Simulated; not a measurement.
# CoP2: structure types compared, part 2 of 3

2 trial structures of CoP2 are relaxed, then compared.

DFT PBE, scalar-relativistic, plane waves, PAW. The steps go on from the part before.

### 5 Quick check of gap, pressure and forces (candidate B)

Contents of input.yaml:

```yaml
crystal:
  lattice:
    - [3.4400816535, 0.0, 0.0]
    - [-1.7200408267, 2.979198103, 0.0]
    - [0.0, 0.0, 3.7143738783]
  atoms:
    - { symbol: Co, position: [0.0, 0.0, 0.0], spin: 3.0 }
    - { symbol: P, position: [0.3333333333, 0.6666666667, 0.5] }
    - { symbol: P, position: [0.6666666667, 0.3333333333, 0.5] }
basis:
  ecutwfc: 420
kpoints:
  mp_grid: { grid: [6, 6, 6] }
hamiltonian:
  xc: pbe
scf:
  occupations: { method: gaussian, width: 0.1 }
  lower_state_search: "off"
output:
  forces: true
  stress: true
  eigenvalues: true
  populations: true
magnetization:
  spin_polarized: true
```

Run with:

```
$ dft run input.yaml --threads 1 --pin off --max-ram 2560MiB --backend cpu --events-out ev --progress --plain --runs-dir out
```

The log of the run:

```text
[... 55 lines left out ...]
SCF 1 converged in 24 iterations: F = -6633.600735 eV  dr2 = 3.83e-11
SCF converged after 24 iterations
Magnetization: 0.1526 μB (13.5763 up, 13.4237 down)
Absolute magnetization: 0.1916 μB (∫|ρ↑−ρ↓|, with the PAW one-centre terms)
Spin contamination: 0.0020 ħ² per cell (⟨S²⟩ above its minimum at these occupations)
Per-site moments (μB) at R_I (Å): [(0.16918428324639967, 1.1216559890786773), (-0.0031365613567349527, 0.8192794783282692), (-0.0031365613567350655, 0.8192794783282692)]
Free energy (F): -6633.600735 eV
Harris-Foulkes:  -6633.600735 eV  (|F-HF|=1.73e-11)
Internal energy: -6633.588892 eV  (E = F + TS)
E sigma→0 (E₀):  -6633.594814 eV
Entropy (-TS):   -0.011844 eV (-3.948 meV/atom)
Fermi energy:    14.318863 eV
--- Per-component energies (eV) ---
  E_band       = -245.521995
  E_kinetic    = 610.000613
  E_local      = -3860.448197  (includes V_loc(G=0)·N_el)
  E_nonlocal   = 533.431715
  E_hartree    = 1659.971938
  E_xc         = -285.306392
  E_vxc        = -331.140591  (∫ρ·V_xc dr)
  E_paw        = -2661.627317  (= ΣΔE_a)
  E_vpaw       = -517.309921  (= ΣTr[D̂ρ^β])
  E_aug_tail   = 0.000095  (compensation charges beyond the density's cutoff)
  E_ewald      = -2629.611345
  E_smearing   = -0.011844  (= −TS)
  E_closure    = 0.000000  (closes the sum)
  Σ components = -6633.600735   (vs F -6633.600735, Δ=0.00e0)
--- Forces (eV/Å), atoms counted from 1 ---
  atom   1  Co    -0.00000000    -0.00000000     0.00000000
  atom   2  P      0.00000000     0.00000000     0.00000000
  atom   3  P      0.00000000    -0.00000000     0.00000000
  max |Σ_I F_I| component: 3.70e-17 eV/Å
--- Stress (GPa, compression-positive) ---
       39.788171       0.000000       0.000000
       -0.000000      39.788171       0.000000
        0.000000       0.000000     -15.394507
  P = ⅓ Tr σ = 21.3939 GPa (213.939 kbar)
--- Band table (eV; the first three rows and the last of 56) ---
  k-point 0 ↑: bands = ["-79.9890", "-43.3949", "-43.3068", "-43.3068", "-3.7184", "8.0624", "8.1132", "8.1132", "11.3516", "12.7306", "13.2376", "13.2376", "13.6641", "13.6641", "13.7140", "13.7140", "14.7442", "19.6549", "21.9971"]
  k-point 1 ↑: bands = ["-79.9890", "-43.3953", "-43.3068", "-43.3068", "-3.6058", "6.8827", "8.2036", "8.2036", "12.2430", "12.4801", "12.4801", "12.8796", "13.5108", "13.5108", "14.6848", "14.6848", "15.7949", "19.1423", "21.7966"]
  k-point 2 ↑: bands = ["-79.9890", "-43.3961", "-43.3067", "-43.3067", "-3.3595", "5.3934", "8.4033", "8.4033", "11.8932", "11.8932", "12.9961", "13.0918", "13.0918", "13.2306", "15.9174", "15.9174", "18.1775", "18.7642", "21.3553"]
  k-point 27 ↓: bands = ["-79.8029", "-43.2337", "-43.1188", "-43.1188", "0.7011", "0.7011", "4.6145", "8.9421", "8.9421", "13.0432", "13.7689", "13.7689", "13.9679", "14.2491", "14.2491", "17.0852", "18.5076", "18.5076", "25.5087"]
--- Löwdin populations: 3 sites ---
  site symbol       q [e]    m [muB]
     0     Co     16.7301     0.1717
     1      P      4.8327    -0.0061
     2      P      4.8327    -0.0061
  spilling = 0.022389 (of n_electrons = 27.000000)
```

Run time: 7.2 s. Hardware: 1 thread of Arm Neoverse V1, shared host; peak memory 0.3 GiB.

By site:

| atom | moment in the atom's sphere (μB) | Löwdin electrons |
| --- | --- | --- |
| Co1 | 0.17 | 16.73 |
| P2 | 0.00 | 4.83 |
| P3 | 0.00 | 4.83 |

The Löwdin counts miss 0.60 of the 27 electrons, which the atomic orbitals do not span, so they are no charges.

The probe gives pressure 21.4 GPa, largest force 0.00 eV/Å, gap on this mesh none (metal). With stress or forces this large, a rough relaxation on a coarse mesh goes ahead of the careful one.

### 6 Coarse relaxation (candidate B)

Edit input.yaml of step 5 so:

```diff
@@ -6,3 +6,3 @@
   atoms:
-    - { symbol: Co, position: [0.0, 0.0, 0.0], spin: 3.0 }
+    - { symbol: Co, position: [0.0, 0.0, 0.0], spin: 0.19 }
     - { symbol: P, position: [0.3333333333, 0.6666666667, 0.5] }
@@ -25 +25,6 @@
   spin_polarized: true
+relax:
+  adjacent_minimum: "off"
+  f_tol: 0.04
+  max_steps: 70
+  cell: { stress_tol: 0.4 }
```

Run with:

```
$ dft run input.yaml --threads 1 --pin off --max-ram 2560MiB --backend cpu --events-out ev --progress --plain --runs-dir out
```

The log of the run:

```text
Warning: RAYON_NUM_THREADS=1 ignored (pool sized by the plan → 1); use --threads N
[... 9 set-up lines as earlier in the session ...]
Crystal: 3 atoms, lattice volume = 38.067 Å³
Basis set: ecut = 420 eV, 733 PW (Γ), exchange–correlation on 48×48×50 points (8 copies of the dense FFT grid, shifted against one another)
Bands: 18, of which v1, the nominal top of the filled ones, is band 14 counted from 1 (13 counted from 0)
[... 2 set-up lines as earlier in the session ...]
Magnetic group: BNS 191.233 (UNI 1463), of the structure as read, at distance tolerance 3.4e-5 Å
k-points: 28 of 216
[... 5 set-up lines as earlier in the session ...]
Initial density: superposition of atomic densities (chi_scale 0.1, normalization cell)
Starting moments: Σ|m| = 0.19 μB on 1 of 3 sites
[... 2 set-up lines as earlier in the session ...]
SCF iter   1: F=—  HF=-6635.305759 eV  |F-HF|=—  |Δ(HF+E_count)|=         —  Δρ=1.32e-1 (↑1.15e-1 ↓1.32e-1)  dr2=1.99e1  dr2_m=2.97e-2  M=0.041 μB ∫|m|=0.060 μB  β_m=0.30  ethr=3.10e-3  ⟨swp⟩=6.2  Hψ=5651  notcnv=0
preconditioner: auto → none  [metal: Δε(μ)=0.051 eV  Ē_g=8.318 eV  σ=0.100 eV  W_gap=0.27  n_scr=8 (ndim 8)  ℏωp=26.2 eV  f_vac=0.000  D(μ)=1.22/eV (n_scr^D=8)  sad-step TF]
SCF iter   2: F=—  HF=-6634.819757 eV  |F-HF|=—  |Δ(HF+E_count)|=   4.86e-1  Δρ=1.43e-1 (↑1.19e-1 ↓1.43e-1)  dr2=1.81e1  dr2_m=5.53e-2  M=0.323 μB ∫|m|=0.325 μB  β_m=1.00  ethr=3.10e-3  ⟨swp⟩=3.5  Hψ=2765  notcnv=0  defer=17
SCF iter   3: F=—  HF=-6633.725261 eV  |F-HF|=—  |Δ(HF+E_count)|=    1.09e0  Δρ=2.96e-2 (↑1.74e-2 ↓2.96e-2)  dr2=8.70e-1  dr2_m=2.65e-2  M=0.183 μB ∫|m|=0.204 μB  β_m=0.30  ethr=3.10e-3  ⟨swp⟩=2.9  Hψ=2556  notcnv=0  defer=7
SCF iter   4: F=—  HF=-6633.629521 eV  |F-HF|=—  |Δ(HF+E_count)|=   9.57e-2  Δρ=2.68e-2 (↑2.68e-2 ↓1.95e-2)  dr2=6.29e-1  dr2_m=5.90e-3  M=0.191 μB ∫|m|=0.240 μB  β_m=0.30  ethr=3.10e-3  ⟨swp⟩=2.0  Hψ=1642  notcnv=0  defer=12
SCF iter   5: F=—  HF=-6633.600274 eV  |F-HF|=—  |Δ(HF+E_count)|=   2.92e-2  Δρ=9.65e-3 (↑9.65e-3 ↓3.45e-3)  dr2=5.27e-2  dr2_m=4.58e-3  M=0.180 μB ∫|m|=0.230 μB  β_m=0.30  ethr=2.33e-3  ⟨swp⟩=2.0  Hψ=1222  notcnv=0  defer=13
SCF iter   6: F=—  HF=-6633.599847 eV  |F-HF|=—  |Δ(HF+E_count)|=   4.27e-4  Δρ=3.73e-3 (↑1.92e-3 ↓3.73e-3)  dr2=1.76e-3  dr2_m=2.62e-3  M=0.180 μB ∫|m|=0.224 μB  β_m=0.30  ethr=1.95e-4  ⟨swp⟩=1.8  Hψ=1270  notcnv=0  defer=12
Mixer restart at iter 6: flushing history
spin-set hold released at iteration 6 (site moments contracting): the magnetisation degrees of freedom join the quasi-Newton model from the next iteration; the mixer history was flushed
SCF iter   7: F=—  HF=-6633.601388 eV  |F-HF|=—  |Δ(HF+E_count)|=   1.54e-3  Δρ=5.65e-3 (↑5.65e-3 ↓2.20e-3)  dr2=1.86e-2  dr2_m=1.25e-3  M=0.177 μB ∫|m|=0.227 μB  β_m=0.30  ethr=6.54e-6  ⟨swp⟩=2.7  Hψ=2053  notcnv=0  defer=11
SCF iter   8: F=—  HF=-6633.600649 eV  |F-HF|=—  |Δ(HF+E_count)|=   7.39e-4  Δρ=3.81e-3 (↑7.66e-4 ↓3.81e-3)  dr2=5.20e-3  dr2_m=1.26e-3  M=0.177 μB ∫|m|=0.221 μB  β_m=0.08  ethr=6.54e-6  ⟨swp⟩=2.9  Hψ=1949  notcnv=0  defer=10
SCF iter   9: F=—  HF=-6633.600450 eV  |F-HF|=—  |Δ(HF+E_count)|=   1.99e-4  Δρ=2.30e-3 (↑9.50e-4 ↓2.30e-3)  dr2=7.96e-4  dr2_m=8.74e-4  M=0.176 μB ∫|m|=0.221 μB  β_m=0.27  ethr=6.54e-6  ⟨swp⟩=1.3  Hψ=1036  notcnv=0  defer=10
SCF iter  10: F=—  HF=-6633.600680 eV  |F-HF|=—  |Δ(HF+E_count)|=   2.30e-4  Δρ=7.35e-4 (↑4.71e-4 ↓7.35e-4)  dr2=2.93e-5  dr2_m=1.26e-4  M=0.170 μB ∫|m|=0.217 μB  β_m=0.52  ethr=2.95e-6  ⟨swp⟩=1.3  Hψ=1059  notcnv=0  defer=10
SCF iter  11: F=—  HF=-6633.600726 eV  |F-HF|=—  |Δ(HF+E_count)|=   4.67e-5  Δρ=2.30e-4 (↑2.30e-4 ↓1.24e-4)  dr2=3.01e-6  dr2_m=1.09e-5  M=0.166 μB ∫|m|=0.211 μB  β_m=0.76  ethr=1.08e-7  ⟨swp⟩=2.1  Hψ=1819  notcnv=0  defer=10
SCF iter  12: F=—  HF=-6633.600732 eV  |F-HF|=—  |Δ(HF+E_count)|=   5.95e-6  Δρ=2.17e-4 (↑2.17e-4 ↓1.02e-4)  dr2=2.99e-5  dr2_m=3.43e-6  M=0.160 μB ∫|m|=0.203 μB  β_m=0.76  ethr=1.11e-8  ⟨swp⟩=2.6  Hψ=1885  notcnv=0  defer=10
SCF iter  13: F=—  HF=-6633.600735 eV  |F-HF|=—  |Δ(HF+E_count)|=   2.81e-6  Δρ=9.35e-5 (↑9.35e-5 ↓5.97e-5)  dr2=3.39e-6  dr2_m=6.86e-7  M=0.154 μB ∫|m|=0.194 μB  β_m=0.72  ethr=1.11e-8  ⟨swp⟩=2.5  Hψ=1836  notcnv=0  defer=10
SCF iter  14: F=—  HF=-6633.600735 eV  |F-HF|=—  |Δ(HF+E_count)|=   4.24e-8  Δρ=4.98e-5 (↑3.05e-5 ↓4.98e-5)  dr2=1.56e-6  dr2_m=1.25e-7  M=0.152 μB ∫|m|=0.191 μB  β_m=0.82  ethr=1.11e-8  ⟨swp⟩=2.0  Hψ=1767  notcnv=0  defer=10
SCF iter  15: F=—  HF=-6633.600735 eV  |F-HF|=—  |Δ(HF+E_count)|=   1.74e-7  Δρ=3.19e-5 (↑3.19e-5 ↓2.88e-5)  dr2=9.73e-7  dr2_m=2.71e-8  M=0.152 μB ∫|m|=0.191 μB  β_m=0.79  ethr=5.78e-9  ⟨swp⟩=1.8  Hψ=1180  notcnv=0  defer=10
SCF iter  16: F=—  HF=-6633.600735 eV  |F-HF|=—  |Δ(HF+E_count)|=   1.47e-8  Δρ=1.02e-5 (↑1.02e-5 ↓9.37e-6)  dr2=1.01e-7  dr2_m=3.40e-9  M=0.152 μB ∫|m|=0.191 μB  β_m=0.89  ethr=3.61e-9  ⟨swp⟩=1.4  Hψ=1031  notcnv=0  defer=10
iter 17 did not close the SCF: its close was put off for a magnetic moment that had not settled (scf_convergence_deferred on its scf_iter line)
SCF iter  17: F=-6633.600735 eV  HF=-6633.600735 eV  |F-HF|=2.38e-10  |Δ(HF+E_count)|=   2.62e-9  Δρ=1.34e-6 (↑1.33e-6 ↓1.34e-6)  dr2=7.42e-10  dr2_m=3.70e-10  M=0.153 μB ∫|m|=0.192 μB  β_m=0.95  ethr=3.70e-10  ⟨swp⟩=6.1  Hψ=4109  notcnv=0
SCF iter  18: F=-6633.600735 eV  HF=-6633.600735 eV  |F-HF|=5.49e-9  |Δ(HF+E_count)|=   1.21e-9  Δρ=2.47e-6 (↑2.04e-6 ↓2.47e-6)  dr2=5.79e-9  dr2_m=6.72e-11  M=0.153 μB ∫|m|=0.192 μB  ethr=2.75e-12  ⟨swp⟩=1.4  Hψ=3093  notcnv=0
SCF 1 converged in 18 iterations: F = -6633.600735 eV  dr2 = 5.79e-9
relax step   1: F+E_penalty+E_count = -6633.60073535 eV  Δ(F+E_penalty+E_count) = +0.000e0 eV  max|allowed force component| = 5.921e-16 eV/Å  Δτ_max = 0.0000 Å  P = +21.394 GPa  Ω = 38.067 Å³  (18 SCF iters, dr2 threshold 1.00e-7 eV, accepted)
[... from here on, the SCF cycles and remarks between the steps are left out ...]
relax step   2: F+E_penalty+E_count = -6634.48200668 eV  Δ(F+E_penalty+E_count) = -8.813e-1 eV  max|allowed force component| = 9.129e-16 eV/Å  Δτ_max = 0.0000 Å  P = +9.587 GPa  Ω = 39.649 Å³  energy of the carried Pulay correction = -7.887e-4 eV  (12 SCF iters, dr2 threshold 3.00e-7 eV, accepted)
relax step   3: F+E_penalty+E_count = -6634.99093959 eV  Δ(F+E_penalty+E_count) = -5.089e-1 eV  max|allowed force component| = 8.142e-16 eV/Å  Δτ_max = 0.0000 Å  P = +5.758 GPa  Ω = 40.027 Å³  energy of the carried Pulay correction = -1.027e-3 eV  (15 SCF iters, dr2 threshold 3.00e-7 eV, accepted)
relax step   4: F+E_penalty+E_count = -6635.38320783 eV  Δ(F+E_penalty+E_count) = -3.923e-1 eV  max|allowed force component| = 8.635e-16 eV/Å  Δτ_max = 0.0000 Å  P = +0.300 GPa  Ω = 40.130 Å³  energy of the carried Pulay correction = -1.146e-3 eV  (9 SCF iters, dr2 threshold 3.00e-7 eV, accepted)
relax step   5: F+E_penalty+E_count = -6635.56730716 eV  Δ(F+E_penalty+E_count) = -1.841e-1 eV  max|allowed force component| = 4.194e-16 eV/Å  Δτ_max = 0.0000 Å  P = -0.934 GPa  Ω = 39.094 Å³  energy of the carried Pulay correction = -7.541e-4 eV  (15 SCF iters, dr2 threshold 3.00e-7 eV, accepted)
relax step   6: F+E_penalty+E_count = -6635.68129500 eV  Δ(F+E_penalty+E_count) = -1.140e-1 eV  max|allowed force component| = 7.401e-16 eV/Å  Δτ_max = 0.0000 Å  P = +0.552 GPa  Ω = 37.567 Å³  energy of the carried Pulay correction = -1.197e-4 eV  (13 SCF iters, dr2 threshold 3.00e-7 eV, accepted)
relax step   7: F+E_penalty+E_count = -6635.81574024 eV  Δ(F+E_penalty+E_count) = -1.344e-1 eV  max|allowed force component| = 2.961e-16 eV/Å  Δτ_max = 0.0000 Å  P = +1.528 GPa  Ω = 36.178 Å³  energy of the carried Pulay correction = +4.753e-4 eV  (11 SCF iters, dr2 threshold 3.00e-7 eV, accepted)
relax step   8: F+E_penalty+E_count = -6635.83374351 eV  Δ(F+E_penalty+E_count) = -1.800e-2 eV  max|allowed force component| = 1.480e-16 eV/Å  Δτ_max = 0.0000 Å  P = +2.992 GPa  Ω = 34.980 Å³  energy of the carried Pulay correction = +9.987e-4 eV  (10 SCF iters, dr2 threshold 3.00e-7 eV, accepted)
relax step   9: F+E_penalty+E_count = -6635.86001416 eV  Δ(F+E_penalty+E_count) = -2.627e-2 eV  max|allowed force component| = 2.961e-16 eV/Å  Δτ_max = 0.0000 Å  P = +0.134 GPa  Ω = 35.805 Å³  energy of the carried Pulay correction = +6.193e-4 eV  (11 SCF iters, dr2 threshold 3.00e-7 eV, accepted)
relax step  10: F+E_penalty+E_count = -6635.86113686 eV  Δ(F+E_penalty+E_count) = -1.123e-3 eV  max|allowed force component| = 5.428e-16 eV/Å  Δτ_max = 0.0000 Å  P = -0.035 GPa  Ω = 35.747 Å³  energy of the carried Pulay correction = +6.417e-4 eV  (8 SCF iters, dr2 threshold 3.00e-7 eV, accepted)
relax step  11: F+E_penalty+E_count = -6635.98729760 eV  Δ(F+E_penalty+E_count) = -1.262e-1 eV  max|allowed force component| = 3.701e-16 eV/Å  Δτ_max = 0.0000 Å  P = +5.161 GPa  Ω = 35.747 Å³  stress off target by 7.42e0 GPa  SCF on the basis re-selected at this cell (its energy is not comparable with the rows above)  (8 SCF iters)
relax step  12: F+E_penalty+E_count = -6636.01298633 eV  Δ(F+E_penalty+E_count) = -2.569e-2 eV  max|allowed force component| = 5.921e-16 eV/Å  Δτ_max = 0.0000 Å  P = +1.634 GPa  Ω = 36.514 Å³  energy of the carried Pulay correction = -3.261e-4 eV  (10 SCF iters, dr2 threshold 3.00e-7 eV, accepted)
relax step  13: F+E_penalty+E_count = -6636.01576650 eV  Δ(F+E_penalty+E_count) = -2.780e-3 eV  max|allowed force component| = 2.714e-16 eV/Å  Δτ_max = 0.0000 Å  P = -0.040 GPa  Ω = 36.928 Å³  energy of the carried Pulay correction = -5.000e-4 eV  (10 SCF iters, dr2 threshold 3.00e-7 eV, accepted)
relax step  14: F+E_penalty+E_count = -6636.01638605 eV  Δ(F+E_penalty+E_count) = -6.195e-4 eV  max|allowed force component| = 3.701e-16 eV/Å  Δτ_max = 0.0000 Å  P = -0.010 GPa  Ω = 36.928 Å³  stress off target by 2.59e-1 GPa  SCF on the basis re-selected at this cell (its energy is not comparable with the rows above)  (6 SCF iters)
basis re-selected at this cell: Δ(F+E_penalty+E_count) = -6.195e-4 eV, ΔP = +0.030 GPa vs the last step (what re-selecting the basis moved, of the pressure what is left beyond the Pulay correction that the steps carried, after the strain that the cell walked since its last selection, with what the two solves' SCF thresholds leave and, on support functions, any second-order correction that the steps lacked; it is no measure of the basis error at this ecutwfc). This SCF's stress stands 2.59e-1 GPa from its target on what of the cell is left free (relax.cell.stress_tol is 4.00e-1 GPa) and its largest allowed force component is 3.70e-16 eV/Å (relax.f_tol is 4.00e-2 eV/Å): within both
SCF converged after 6 iterations
Magnetization: -0.0000 μB (13.5000 up, 13.5000 down)
Absolute magnetization: 0.0000 μB (∫|ρ↑−ρ↓|, with the PAW one-centre terms)
Spin contamination: 0.0000 ħ² per cell (⟨S²⟩ above its minimum at these occupations)
Per-site moments (μB) at R_I (Å): [(-4.5404029525034124e-7, 1.0306407885801068), (4.821813995563781e-8, 0.9838608544105826), (4.821813995563779e-8, 0.9838608544105826)]
Free energy (F): -6636.016386 eV
Harris-Foulkes:  -6636.016386 eV  (|F-HF|=1.26e-9)
Internal energy: -6636.013257 eV  (E = F + TS)
E sigma→0 (E₀):  -6636.014822 eV
Entropy (-TS):   -0.003129 eV (-1.043 meV/atom)
Fermi energy:    14.835557 eV
--- Per-component energies (eV) ---
  E_band       = -225.659254
  E_kinetic    = 598.293101
  E_local      = -3942.140195  (includes V_loc(G=0)·N_el)
  E_nonlocal   = 530.403296
  E_hartree    = 1714.689671
  E_xc         = -282.673660
  E_vxc        = -327.912756  (∫ρ·V_xc dr)
  E_paw        = -2659.344788  (= ΣΔE_a)
  E_vpaw       = -513.680342  (= ΣTr[D̂ρ^β])
  E_aug_tail   = 0.000095  (compensation charges beyond the density's cutoff)
  E_ewald      = -2595.240778
  E_smearing   = -0.003129  (= −TS)
  E_closure    = -0.000000  (closes the sum)
  Σ components = -6636.016386   (vs F -6636.016386, Δ=0.00e0)
--- Forces (eV/Å), atoms counted from 1 ---
  atom   1  Co    -0.00000000     0.00000000     0.00000000
  atom   2  P      0.00000000    -0.00000000     0.00000000
  atom   3  P      0.00000000     0.00000000     0.00000000
  max |Σ_I F_I| component: 2.22e-16 eV/Å
--- Stress (GPa, compression-positive) ---
        0.114801      -0.000000       0.000000
       -0.000000       0.114801      -0.000000
        0.000000      -0.000000      -0.258747
  P = ⅓ Tr σ = -0.0097 GPa (-0.097 kbar)
--- Band table (eV; the first three rows and the last of 56) ---
  k-point 0 ↑: bands = ["-79.5938", "-43.0032", "-43.0032", "-42.7021", "-1.7884", "6.4632", "7.8538", "7.8538", "11.9541", "12.0531", "12.0531", "14.5576", "14.5576", "14.9301", "14.9301", "17.6466", "18.7287", "22.4271"]
  k-point 1 ↑: bands = ["-79.5893", "-42.9990", "-42.9990", "-42.7455", "-1.1790", "7.0718", "8.3814", "8.3814", "11.9247", "11.9247", "12.0565", "14.7402", "14.8059", "14.8059", "15.0860", "15.0860", "17.9422", "20.3532"]
  k-point 2 ↑: bands = ["-79.5803", "-42.9903", "-42.9903", "-42.8318", "0.5712", "8.4844", "8.8743", "9.8686", "9.8686", "11.6466", "11.6466", "14.1581", "14.1581", "14.7930", "15.7319", "16.7254", "16.7254", "19.0061"]
  k-point 27 ↓: bands = ["-79.5758", "-42.9864", "-42.9864", "-42.8746", "4.7689", "4.7689", "8.0062", "8.0062", "9.0365", "12.9120", "13.3435", "13.3435", "13.9856", "13.9856", "17.0095", "18.0477", "18.0477", "18.6728"]
--- Relaxed structure (12 steps of the walk, 12 accepted, 2 SCFs on fresh bases) ---
  F+E_penalty+E_count = -6636.01638605 eV   max|allowed force component| = 3.701e-16 eV/Å   (the final SCF, on the basis selected at the relaxed cell)
  cell:  # Å, volume = 36.9279 Å³
    - [4.131144211920619, -3.466653754377168e-11, 0.0]
    - [-2.065572105930287, 3.577675834237634, 0.0]
    - [0.0, 0.0, 2.4985231238305614]
  atoms:
    - { symbol: Co, position: [-1.6999933729422501e-34, 2.944980680808886e-34, 0.0] }
    - { symbol: P, position: [0.3333333333333333, 0.6666666666666667, 0.5] }
    - { symbol: P, position: [0.6666666666666666, 0.33333333333333337, 0.5] }
--- Löwdin populations: 3 sites ---
  site symbol       q [e]    m [muB]
     0     Co     16.6288    -0.0000
     1      P      4.9633     0.0000
     2      P      4.9633     0.0000
  spilling = 0.016463 (of n_electrons = 27.000000)
```

Run time: 58 s. Hardware: 1 thread of Arm Neoverse V1, shared host; peak memory 0.32 GiB.

Step by step:

```
step  energy from step 1 (eV/cell)  largest force component (eV/Å)  pressure (GPa)  volume (Å³)
   1                        0.0000                          0.0000           21.39        38.07
   2                       -0.8813                          0.0000            9.59        39.65
   3                       -1.3902                          0.0000            5.76        40.03
   4                       -1.7825                          0.0000            0.30        40.13
   5                       -1.9666                          0.0000           -0.93        39.09
   6                       -2.0806                          0.0000            0.55        37.57
   7                       -2.2150                          0.0000            1.53        36.18
   8                       -2.2330                          0.0000            2.99        34.98
   9                       -2.2593                          0.0000            0.13        35.80
  10                       -2.2604                          0.0000           -0.03        35.75
  11                       -2.3866                          0.0000            5.16        35.75
  12                       -2.4123                          0.0000            1.63        36.51
  13                       -2.4150                          0.0000           -0.04        36.93
  14                       -2.4157                          0.0000           -0.01        36.93
```

Step 1 is the start. Steps 11, 14 each repeat the geometry before them on a plane-wave basis chosen anew, so the energy can jump there without any move.

|  | before | after | change |
| --- | --- | --- | --- |
| a (Å) | 3.440 | 4.131 | +20.1 % |
| b (Å) | 3.440 | 4.131 | +20.1 % |
| c (Å) | 3.714 | 2.499 | -32.7 % |
| volume (Å³/atom) | 12.69 | 12.31 | -3.0 % |
| shortest distance (Å) | 1.986 | 2.385 | +20.1 % |
| space group (0.01 Å) | P6/mmm | P6/mmm | same |

The run keeps the 24 symmetry operations of the start, so it could not have lowered the symmetry.

Site by site:

| atom | Löwdin electrons |
| --- | --- |
| Co1 | 16.63 |
| P2 | 4.96 |
| P3 | 4.96 |

The Löwdin counts miss 0.44 of the 27 electrons, which the atomic orbitals do not span, so they are no charges.

(Part 2 of 3 ends here.)
